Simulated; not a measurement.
**RaSe (CsCl type): from the first guess to the electronic structure**

Task: find the zero-pressure cell of RaSe (CsCl type) and describe its electrons. The cell was built by placing the elements on the sites of a structure type; the runs don't test whether it is the stable form.

Computed with an electronic-structure code (DFT PBEsol, scalar-relativistic, plane waves, PAW, unless a step's input says otherwise).

### Step 1. The starting structure

The structure is cubic, space group Pm-3m (No. 221). Conventional cell: a = 4.408 Å, b = 4.408 Å, c = 4.408 Å, α = 90.00°, β = 90.00°, γ = 90.00°. Ra (site symmetry m-3m) has 8 Se at 3.82 Å as nearest neighbours. Around Se (site symmetry m-3m) lie 8 Ra at 3.82 Å.

Coordinates:

```
Ra Se
1.0
     4.40777    0.00000    0.00000
     0.00000    4.40777    0.00000
     0.00000    0.00000    4.40777
Ra Se
1 1
Direct
  0.00000 0.00000 0.00000
  0.50000 0.50000 0.50000
```

### Step 2. The first run (PBEsol, 4×4×4 mesh)

input.yaml reads:

```yaml
crystal:
  lattice:
    - [4.4077724879, 0.0, 0.0]
    - [0.0, 4.4077724879, 0.0]
    - [0.0, 0.0, 4.4077724879]
  atoms:
    - { symbol: Ra, position: [0.0, 0.0, 0.0] }
    - { symbol: Se, position: [0.5, 0.5, 0.5] }
basis:
  ecutwfc: 600
  ecutrho_ratio: 5
kpoints:
  mp_grid: { grid: [4, 4, 4] }
hamiltonian:
  xc: pbesol
scf:
  occupations: { method: gaussian, width: 0.05 }
output:
  forces: true
  stress: true
  eigenvalues: true
```

Started as:

```bash
dft run input.yaml --threads 4 --pin off --max-ram 4096MiB --backend cpu --events-out ev --progress --plain --runs-dir out
```

The log of the run (excerpt; [...] marks lines left out):

```text
Warning: RAYON_NUM_THREADS=4 ignored (pool sized by the plan → 4); use --threads N
[...]
Pseudopotentials: kind: paw
Pseudopotential: Ra, paw, valence charge 20, recommended cutoff 540 eV (normal), Ra.paw
Pseudopotential: Se, paw, valence charge 16, recommended cutoff 420 eV (normal), Se.paw
Functional definition: PBEsol
[...]
Crystal: 2 atoms, lattice volume = 85.636 Å³
Basis set: ecut = 600 eV, 2897 PW (Γ), exchange–correlation on 80×80×80 points (8 copies of the dense FFT grid, shifted against one another)
Bands: 22, of which v1, the nominal top of the filled ones, is band 18 counted from 1 (17 counted from 0)
Symmetry: 48 space group operations
Space group: Pm-3m (ITA 221), of the structure as read, at distance tolerance 4.4e-5 Å
k-points: 10 of 64
[...]
SCF iter   1: F=—  HF=-20615.695593 eV  |F-HF|=—  |Δ(HF+E_count)|=         —  Δρ=6.94e-2  dr2=1.04e1  ethr=3.10e-3  ⟨swp⟩=8.5  Hψ=1284  notcnv=0
[...]
SCF iter   9: F=-20612.644267 eV  HF=-20612.644267 eV  |F-HF|=1.67e-10  |Δ(HF+E_count)|=   3.09e-8  Δρ=1.25e-6  dr2=1.63e-9  ethr=1.14e-10  ⟨swp⟩=4.0  Hψ=682  notcnv=0
[...]
SCF converged after 9 iterations
Free energy (F): -20612.644267 eV
[...]
E sigma→0 (E₀):  -20612.644267 eV
Fermi energy:    7.603566 eV
[...]
--- Forces (eV/Å), atoms counted from 1 ---
  atom   1  Ra    -0.00000000    -0.00000000     0.00000000
  atom   2  Se     0.00000000    -0.00000000    -0.00000000
[...]
--- Stress (GPa, compression-positive) ---
       -6.245635       0.000000       0.000000
       -0.000000      -6.245635       0.000000
        0.000000       0.000000      -6.245635
  P = ⅓ Tr σ = -6.2456 GPa (-62.456 kbar)
--- Band table (eV; the first three rows and the last of 10) ---
  k-point 0: bands = ["-56.7032", "-56.7032", "-56.6960", "-56.6960", "-56.6960", "-38.7398", "-38.7398", "-38.7398", "-38.7388", "-38.7388", "-22.6984", "-4.1580", "-4.1580", "-4.1580", "-3.8313", "6.9416", "6.9416", "6.9416", "8.1211", "8.8686", "8.8686", "12.9845"]
[...]
```

Wall time 1.1 s (4 threads of Arm Neoverse V1, shared host); peak memory 0.52 GiB.

Result: volume 42.818 Å³/atom, pressure -6.25 GPa, mesh gap 1.04 eV.

### Step 3. Volume 41.035 Å³/atom (PBEsol, 4×4×4 mesh)

input.yaml, as its differences from that of step 2:

```diff
@@ -2,5 +2,5 @@
   lattice:
-    - [4.4077724879, 0.0, 0.0]
-    - [0.0, 4.4077724879, 0.0]
-    - [0.0, 0.0, 4.4077724879]
+    - [4.3457268995, 0.0, 0.0]
+    - [0.0, 4.3457268995, 0.0]
+    - [0.0, 0.0, 4.3457268995]
   atoms:
```

Started as:

```bash
dft run input.yaml --threads 4 --pin off --max-ram 4096MiB --backend cpu --events-out ev --progress --plain --runs-dir out
```

The log of the run (excerpt; [...] marks lines left out):

```text
Warning: RAYON_NUM_THREADS=4 ignored (pool sized by the plan → 4); use --threads N
[...]
[... 4 set-up lines as earlier in the session ...]
[...]
Crystal: 2 atoms, lattice volume = 82.071 Å³
Basis set: ecut = 600 eV, 2777 PW (Γ), exchange–correlation on 80×80×80 points (8 copies of the dense FFT grid, shifted against one another)
Bands: 22, of which v1, the nominal top of the filled ones, is band 18 counted from 1 (17 counted from 0)
[... 1 set-up line as earlier in the session ...]
Space group: Pm-3m (ITA 221), of the structure as read, at distance tolerance 4.3e-5 Å
k-points: 10 of 64
[...]
SCF iter   1: F=—  HF=-20615.781810 eV  |F-HF|=—  |Δ(HF+E_count)|=         —  Δρ=7.02e-2  dr2=1.01e1  ethr=3.10e-3  ⟨swp⟩=8.8  Hψ=1283  notcnv=0
[...]
SCF iter   8: F=-20612.778830 eV  HF=-20612.778830 eV  |F-HF|=5.37e-8  |Δ(HF+E_count)|=   4.02e-7  Δρ=5.74e-6  dr2=2.97e-8  ethr=2.78e-10  ⟨swp⟩=7.7  Hψ=1275  notcnv=0
[...]
SCF converged after 8 iterations
Free energy (F): -20612.778830 eV
[...]
E sigma→0 (E₀):  -20612.778830 eV
Fermi energy:    8.132469 eV
[...]
--- Forces (eV/Å), atoms counted from 1 ---
  atom   1  Ra     0.00000000     0.00000000     0.00000000
  atom   2  Se     0.00000000    -0.00000000    -0.00000000
[...]
--- Stress (GPa, compression-positive) ---
       -5.821868       0.000000       0.000000
        0.000000      -5.821868       0.000000
        0.000000       0.000000      -5.821868
  P = ⅓ Tr σ = -5.8219 GPa (-58.219 kbar)
--- Band table (eV; the first three rows and the last of 10) ---
  k-point 0: bands = ["-56.1204", "-56.1204", "-56.1128", "-56.1128", "-56.1128", "-38.2872", "-38.2872", "-38.2872", "-38.2861", "-38.2861", "-22.1294", "-3.5834", "-3.5834", "-3.5834", "-3.4497", "7.3989", "7.3989", "7.3989", "8.7327", "9.2898", "9.2898", "13.6068"]
[...]
```

Wall time 0.98 s (4 threads of Arm Neoverse V1, shared host); peak memory 0.51 GiB.

Read off: volume 41.035 Å³/atom, pressure -5.82 GPa, gap on the mesh 1.20 eV.

### Step 4. Stepping to 38.984 Å³/atom (PBEsol, 4×4×4 mesh)

input.yaml, as its differences from that of step 3:

```diff
@@ -2,5 +2,5 @@
   lattice:
-    - [4.3457268995, 0.0, 0.0]
-    - [0.0, 4.3457268995, 0.0]
-    - [0.0, 0.0, 4.3457268995]
+    - [4.2720562793, 0.0, 0.0]
+    - [0.0, 4.2720562793, 0.0]
+    - [0.0, 0.0, 4.2720562793]
   atoms:
```

Started as:

```bash
dft run input.yaml --threads 4 --pin off --max-ram 4096MiB --backend cpu --events-out ev --progress --plain --runs-dir out
```

The log of the run (excerpt; [...] marks lines left out):

```text
Warning: RAYON_NUM_THREADS=4 ignored (pool sized by the plan → 4); use --threads N
[...]
[... 4 set-up lines as earlier in the session ...]
[...]
Crystal: 2 atoms, lattice volume = 77.967 Å³
Basis set: ecut = 600 eV, 2553 PW (Γ), exchange–correlation on 80×80×80 points (8 copies of the dense FFT grid, shifted against one another)
Bands: 22, of which v1, the nominal top of the filled ones, is band 18 counted from 1 (17 counted from 0)
[... 2 set-up lines as earlier in the session ...]
k-points: 10 of 64
[...]
SCF iter   1: F=—  HF=-20615.861784 eV  |F-HF|=—  |Δ(HF+E_count)|=         —  Δρ=7.11e-2  dr2=9.54e0  ethr=3.10e-3  ⟨swp⟩=8.4  Hψ=1284  notcnv=0
[...]
SCF iter   8: F=-20612.919487 eV  HF=-20612.919487 eV  |F-HF|=4.09e-8  |Δ(HF+E_count)|=   3.43e-7  Δρ=5.65e-6  dr2=2.77e-8  ethr=2.78e-10  ⟨swp⟩=7.3  Hψ=1256  notcnv=0
[...]
SCF converged after 8 iterations
Free energy (F): -20612.919487 eV
[...]
E sigma→0 (E₀):  -20612.919487 eV
Fermi energy:    8.807184 eV
[...]
--- Forces (eV/Å), atoms counted from 1 ---
  atom   1  Ra    -0.00000000     0.00000000     0.00000000
  atom   2  Se     0.00000000     0.00000000     0.00000000
[...]
--- Stress (GPa, compression-positive) ---
       -5.117137      -0.000000       0.000000
       -0.000000      -5.117137       0.000000
        0.000000       0.000000      -5.117137
  P = ⅓ Tr σ = -5.1171 GPa (-51.171 kbar)
--- Band table (eV; the first three rows and the last of 10) ---
  k-point 0: bands = ["-55.3924", "-55.3924", "-55.3843", "-55.3843", "-55.3843", "-37.7154", "-37.7154", "-37.7154", "-37.7141", "-37.7141", "-21.4208", "-2.9693", "-2.8667", "-2.8667", "-2.8667", "7.9814", "7.9814", "7.9814", "9.5174", "9.8168", "9.8168", "14.3860"]
[...]
```

Run time: 0.94 s. Hardware: 4 threads of Arm Neoverse V1, shared host; peak memory 0.5 GiB.

This gives: volume 38.984 Å³/atom, pressure -5.12 GPa, gap on the mesh 1.42 eV.

### Step 5. Next volume: 37.034 Å³/atom (PBEsol, 4×4×4 mesh)

input.yaml, as its differences from that of step 4:

```diff
@@ -2,5 +2,5 @@
   lattice:
-    - [4.2720562793, 0.0, 0.0]
-    - [0.0, 4.2720562793, 0.0]
-    - [0.0, 0.0, 4.2720562793]
+    - [4.1996345549, 0.0, 0.0]
+    - [0.0, 4.1996345549, 0.0]
+    - [0.0, 0.0, 4.1996345549]
   atoms:
```

Started as:

```bash
dft run input.yaml --threads 4 --pin off --max-ram 4096MiB --backend cpu --events-out ev --progress --plain --runs-dir out
```

The log of the run (excerpt; [...] marks lines left out):

```text
Warning: RAYON_NUM_THREADS=4 ignored (pool sized by the plan → 4); use --threads N
[...]
[... 4 set-up lines as earlier in the session ...]
[...]
Crystal: 2 atoms, lattice volume = 74.069 Å³
Basis set: ecut = 600 eV, 2517 PW (Γ), exchange–correlation on 80×80×80 points (8 copies of the dense FFT grid, shifted against one another)
Bands: 22, of which v1, the nominal top of the filled ones, is band 18 counted from 1 (17 counted from 0)
[... 1 set-up line as earlier in the session ...]
Space group: Pm-3m (ITA 221), of the structure as read, at distance tolerance 4.2e-5 Å
k-points: 10 of 64
[...]
SCF iter   1: F=—  HF=-20615.916088 eV  |F-HF|=—  |Δ(HF+E_count)|=         —  Δρ=7.21e-2  dr2=9.14e0  ethr=3.10e-3  ⟨swp⟩=8.6  Hψ=1277  notcnv=0
[...]
SCF iter   8: F=-20613.032998 eV  HF=-20613.032998 eV  |F-HF|=2.17e-8  |Δ(HF+E_count)|=   2.83e-7  Δρ=4.98e-6  dr2=1.93e-8  ethr=2.78e-10  ⟨swp⟩=7.3  Hψ=1235  notcnv=0
[...]
SCF converged after 8 iterations
Free energy (F): -20613.032998 eV
[...]
E sigma→0 (E₀):  -20613.032998 eV
Fermi energy:    9.524398 eV
[...]
--- Forces (eV/Å), atoms counted from 1 ---
  atom   1  Ra    -0.00000000     0.00000000     0.00000000
  atom   2  Se     0.00000000     0.00000000     0.00000000
[...]
--- Stress (GPa, compression-positive) ---
       -4.158502       0.000000       0.000000
        0.000000      -4.158502      -0.000000
        0.000000      -0.000000      -4.158502
  P = ⅓ Tr σ = -4.1585 GPa (-41.585 kbar)
--- Band table (eV; the first three rows and the last of 10) ---
  k-point 0: bands = ["-54.6356", "-54.6356", "-54.6270", "-54.6270", "-54.6270", "-37.1128", "-37.1128", "-37.1128", "-37.1113", "-37.1113", "-20.6874", "-2.4656", "-2.1230", "-2.1230", "-2.1230", "8.5997", "8.5997", "8.5997", "10.3569", "10.3657", "10.3657", "15.1979"]
[...]
```

Wall time 0.95 s (4 threads of Arm Neoverse V1, shared host); peak memory 0.49 GiB.

In short: volume 37.034 Å³/atom, pressure -4.16 GPa, mesh gap 1.67 eV.

### Step 6. Next volume: 35.183 Å³/atom (PBEsol, 4×4×4 mesh)

input.yaml, as its differences from that of step 5:

```diff
@@ -2,5 +2,5 @@
   lattice:
-    - [4.1996345549, 0.0, 0.0]
-    - [0.0, 4.1996345549, 0.0]
-    - [0.0, 0.0, 4.1996345549]
+    - [4.1284405545, 0.0, 0.0]
+    - [0.0, 4.1284405545, 0.0]
+    - [0.0, 0.0, 4.1284405545]
   atoms:
```

Started as:

```bash
dft run input.yaml --threads 4 --pin off --max-ram 4096MiB --backend cpu --events-out ev --progress --plain --runs-dir out
```

The log of the run (excerpt; [...] marks lines left out):

```text
Warning: RAYON_NUM_THREADS=4 ignored (pool sized by the plan → 4); use --threads N
[...]
[... 4 set-up lines as earlier in the session ...]
[...]
Crystal: 2 atoms, lattice volume = 70.365 Å³
Basis set: ecut = 600 eV, 2325 PW (Γ), exchange–correlation on 80×80×80 points (8 copies of the dense FFT grid, shifted against one another)
Bands: 22, of which v1, the nominal top of the filled ones, is band 18 counted from 1 (17 counted from 0)
[... 1 set-up line as earlier in the session ...]
Space group: Pm-3m (ITA 221), of the structure as read, at distance tolerance 4.1e-5 Å
k-points: 10 of 64
[...]
SCF iter   1: F=—  HF=-20615.934957 eV  |F-HF|=—  |Δ(HF+E_count)|=         —  Δρ=7.32e-2  dr2=8.79e0  ethr=3.10e-3  ⟨swp⟩=8.7  Hψ=1257  notcnv=0
[...]
SCF iter   8: F=-20613.115276 eV  HF=-20613.115276 eV  |F-HF|=1.31e-8  |Δ(HF+E_count)|=   2.32e-7  Δρ=4.57e-6  dr2=1.48e-8  ethr=2.78e-10  ⟨swp⟩=7.6  Hψ=1241  notcnv=0
[...]
SCF converged after 8 iterations
Free energy (F): -20613.115276 eV
[...]
E sigma→0 (E₀):  -20613.115276 eV
Fermi energy:    10.127660 eV
[...]
--- Forces (eV/Å), atoms counted from 1 ---
  atom   1  Ra    -0.00000000    -0.00000000     0.00000000
  atom   2  Se     0.00000000    -0.00000000     0.00000000
[...]
--- Stress (GPa, compression-positive) ---
       -2.893970      -0.000000       0.000000
        0.000000      -2.893970       0.000000
        0.000000       0.000000      -2.893970
  P = ⅓ Tr σ = -2.8940 GPa (-28.940 kbar)
--- Band table (eV; the first three rows and the last of 10) ---
  k-point 0: bands = ["-53.8488", "-53.8488", "-53.8396", "-53.8396", "-53.8396", "-36.4779", "-36.4779", "-36.4779", "-36.4761", "-36.4761", "-19.9285", "-1.9370", "-1.3516", "-1.3516", "-1.3516", "9.2564", "9.2564", "9.2564", "10.9377", "10.9377", "11.2547", "16.0442"]
[...]
```

It took 0.92 s on 4 threads of Arm Neoverse V1, shared host; peak memory 0.48 GiB.

In short: volume 35.183 Å³/atom, pressure -2.89 GPa, gap on the mesh 1.62 eV.

### Step 7. Volume 33.423 Å³/atom (PBEsol, 4×4×4 mesh)

input.yaml, as its differences from that of step 6:

```diff
@@ -2,5 +2,5 @@
   lattice:
-    - [4.1284405545, 0.0, 0.0]
-    - [0.0, 4.1284405545, 0.0]
-    - [0.0, 0.0, 4.1284405545]
+    - [4.0584534653, 0.0, 0.0]
+    - [0.0, 4.0584534653, 0.0]
+    - [0.0, 0.0, 4.0584534653]
   atoms:
```

Started as:

```bash
dft run input.yaml --threads 4 --pin off --max-ram 4096MiB --backend cpu --events-out ev --progress --plain --runs-dir out
```

The log of the run (excerpt; [...] marks lines left out):

```text
Warning: RAYON_NUM_THREADS=4 ignored (pool sized by the plan → 4); use --threads N
[...]
[... 4 set-up lines as earlier in the session ...]
[...]
Crystal: 2 atoms, lattice volume = 66.847 Å³
Basis set: ecut = 600 eV, 2205 PW (Γ), exchange–correlation on 80×80×80 points (8 copies of the dense FFT grid, shifted against one another)
Bands: 22, of which v1, the nominal top of the filled ones, is band 18 counted from 1 (17 counted from 0)
[... 2 set-up lines as earlier in the session ...]
k-points: 10 of 64
[...]
SCF iter   1: F=—  HF=-20615.914014 eV  |F-HF|=—  |Δ(HF+E_count)|=         —  Δρ=7.43e-2  dr2=8.43e0  ethr=3.10e-3  ⟨swp⟩=8.6  Hψ=1257  notcnv=0
[...]
SCF iter   8: F=-20613.161807 eV  HF=-20613.161807 eV  |F-HF|=3.19e-9  |Δ(HF+E_count)|=   2.12e-7  Δρ=4.31e-6  dr2=1.15e-8  ethr=2.78e-10  ⟨swp⟩=7.1  Hψ=1197  notcnv=0
[...]
SCF converged after 8 iterations
Free energy (F): -20613.161807 eV
[...]
E sigma→0 (E₀):  -20613.161807 eV
Fermi energy:    10.755536 eV
[...]
--- Forces (eV/Å), atoms counted from 1 ---
  atom   1  Ra    -0.00000000     0.00000000    -0.00000000
  atom   2  Se     0.00000000    -0.00000000    -0.00000000
[...]
--- Stress (GPa, compression-positive) ---
       -1.263145       0.000000       0.000000
        0.000000      -1.263145       0.000000
        0.000000       0.000000      -1.263145
  P = ⅓ Tr σ = -1.2631 GPa (-12.631 kbar)
--- Band table (eV; the first three rows and the last of 10) ---
  k-point 0: bands = ["-53.0306", "-53.0306", "-53.0207", "-53.0207", "-53.0207", "-35.8095", "-35.8095", "-35.8095", "-35.8075", "-35.8075", "-19.1436", "-1.3820", "-0.5517", "-0.5517", "-0.5517", "9.9538", "9.9538", "9.9538", "11.5339", "11.5339", "12.2147", "16.9265"]
[...]
```

It took 0.89 s on 4 threads of Arm Neoverse V1, shared host; peak memory 0.47 GiB.

Read off: volume 33.423 Å³/atom, pressure -1.26 GPa, mesh gap 1.56 eV.

### Step 8. Stepping to 32.341 Å³/atom (PBEsol, 4×4×4 mesh)

input.yaml, as its differences from that of step 7:

```diff
@@ -2,5 +2,5 @@
   lattice:
-    - [4.0584534653, 0.0, 0.0]
-    - [0.0, 4.0584534653, 0.0]
-    - [0.0, 0.0, 4.0584534653]
+    - [4.014169385, 0.0, 0.0]
+    - [0.0, 4.014169385, 0.0]
+    - [0.0, 0.0, 4.014169385]
   atoms:
```

Started as:

```bash
dft run input.yaml --threads 4 --pin off --max-ram 4096MiB --backend cpu --events-out ev --progress --plain --runs-dir out
```

The log of the run (excerpt; [...] marks lines left out):

```text
Warning: RAYON_NUM_THREADS=4 ignored (pool sized by the plan → 4); use --threads N
[...]
[... 4 set-up lines as earlier in the session ...]
[...]
Crystal: 2 atoms, lattice volume = 64.683 Å³
Basis set: ecut = 600 eV, 2109 PW (Γ), exchange–correlation on 72×72×72 points (8 copies of the dense FFT grid, shifted against one another)
Bands: 22, of which v1, the nominal top of the filled ones, is band 18 counted from 1 (17 counted from 0)
[... 1 set-up line as earlier in the session ...]
Space group: Pm-3m (ITA 221), of the structure as read, at distance tolerance 4.0e-5 Å
k-points: 10 of 64
[...]
SCF iter   1: F=—  HF=-20615.877531 eV  |F-HF|=—  |Δ(HF+E_count)|=         —  Δρ=7.49e-2  dr2=8.18e0  ethr=3.10e-3  ⟨swp⟩=8.1  Hψ=1237  notcnv=0
[...]
SCF iter   8: F=-20613.170542 eV  HF=-20613.170542 eV  |F-HF|=5.54e-9  |Δ(HF+E_count)|=   1.29e-7  Δρ=4.41e-6  dr2=1.02e-8  ethr=2.78e-10  ⟨swp⟩=7.3  Hψ=1222  notcnv=0
[...]
SCF converged after 8 iterations
Free energy (F): -20613.170542 eV
[...]
E sigma→0 (E₀):  -20613.170542 eV
Fermi energy:    11.177289 eV
[...]
--- Forces (eV/Å), atoms counted from 1 ---
  atom   1  Ra     0.00000000     0.00000000     0.00000000
  atom   2  Se     0.00000000    -0.00000000     0.00000000
[...]
--- Stress (GPa, compression-positive) ---
        0.008445      -0.000000       0.000000
        0.000000       0.008445      -0.000000
        0.000000       0.000000       0.008445
  P = ⅓ Tr σ = 0.0084 GPa (0.084 kbar)
--- Band table (eV; the first three rows and the last of 10) ---
  k-point 0: bands = ["-52.4884", "-52.4884", "-52.4781", "-52.4781", "-52.4781", "-35.3623", "-35.3623", "-35.3623", "-35.3602", "-35.3602", "-18.6261", "-1.0111", "-0.0229", "-0.0229", "-0.0229", "10.4240", "10.4240", "10.4240", "11.9299", "11.9299", "12.8651", "17.5125"]
[...]
```

It took 0.95 s on 4 threads of Arm Neoverse V1, shared host; peak memory 0.46 GiB.

In short: volume 32.341 Å³/atom, pressure 0.01 GPa, gap on the mesh 1.51 eV.

### Step 9. The same volume on a finer mesh

input.yaml, as its differences from that of step 8:

```diff
@@ -12,3 +12,3 @@
 kpoints:
-  mp_grid: { grid: [4, 4, 4] }
+  mp_grid: { grid: [6, 6, 6] }
 hamiltonian:
```

Started as:

```bash
dft run input.yaml --threads 4 --pin off --max-ram 4096MiB --backend cpu --events-out ev --progress --plain --runs-dir out
```

The log of the run (excerpt; [...] marks lines left out):

```text
Warning: RAYON_NUM_THREADS=4 ignored (pool sized by the plan → 4); use --threads N
[...]
[... 4 set-up lines as earlier in the session ...]
[...]
Crystal: 2 atoms, lattice volume = 64.683 Å³
Basis set: ecut = 600 eV, 2109 PW (Γ), exchange–correlation on 72×72×72 points (8 copies of the dense FFT grid, shifted against one another)
Bands: 22, of which v1, the nominal top of the filled ones, is band 18 counted from 1 (17 counted from 0)
[... 2 set-up lines as earlier in the session ...]
k-points: 20 of 216
[...]
SCF iter   1: F=—  HF=-20615.925933 eV  |F-HF|=—  |Δ(HF+E_count)|=         —  Δρ=7.39e-2  dr2=7.81e0  ethr=3.10e-3  ⟨swp⟩=8.6  Hψ=2556  notcnv=0
[...]
SCF iter   8: F=-20613.192733 eV  HF=-20613.192733 eV  |F-HF|=6.81e-9  |Δ(HF+E_count)|=   9.95e-8  Δρ=3.92e-6  dr2=8.65e-9  ethr=2.78e-10  ⟨swp⟩=7.2  Hψ=2441  notcnv=0
[...]
SCF converged after 8 iterations
Free energy (F): -20613.192733 eV
[...]
E sigma→0 (E₀):  -20613.192733 eV
Fermi energy:    11.170039 eV
[...]
--- Forces (eV/Å), atoms counted from 1 ---
  atom   1  Ra    -0.00000000     0.00000000     0.00000000
  atom   2  Se     0.00000000    -0.00000000     0.00000000
[...]
--- Stress (GPa, compression-positive) ---
       -0.045732      -0.000000       0.000000
        0.000000      -0.045732       0.000000
        0.000000       0.000000      -0.045732
  P = ⅓ Tr σ = -0.0457 GPa (-0.457 kbar)
--- Band table (eV; the first three rows and the last of 20) ---
  k-point 0: bands = ["-52.4792", "-52.4792", "-52.4691", "-52.4691", "-52.4691", "-35.3934", "-35.3934", "-35.3934", "-35.3911", "-35.3911", "-18.6181", "-1.0299", "-0.0160", "-0.0160", "-0.0160", "10.4093", "10.4093", "10.4093", "11.9301", "11.9301", "12.8604", "17.5147"]
[...]
```

It took 1.3 s on 4 threads of Arm Neoverse V1, shared host; peak memory 0.49 GiB.

Result: volume 32.341 Å³/atom, pressure -0.05 GPa, gap on the mesh 1.52 eV.

(Continued in part 2 of 2.)
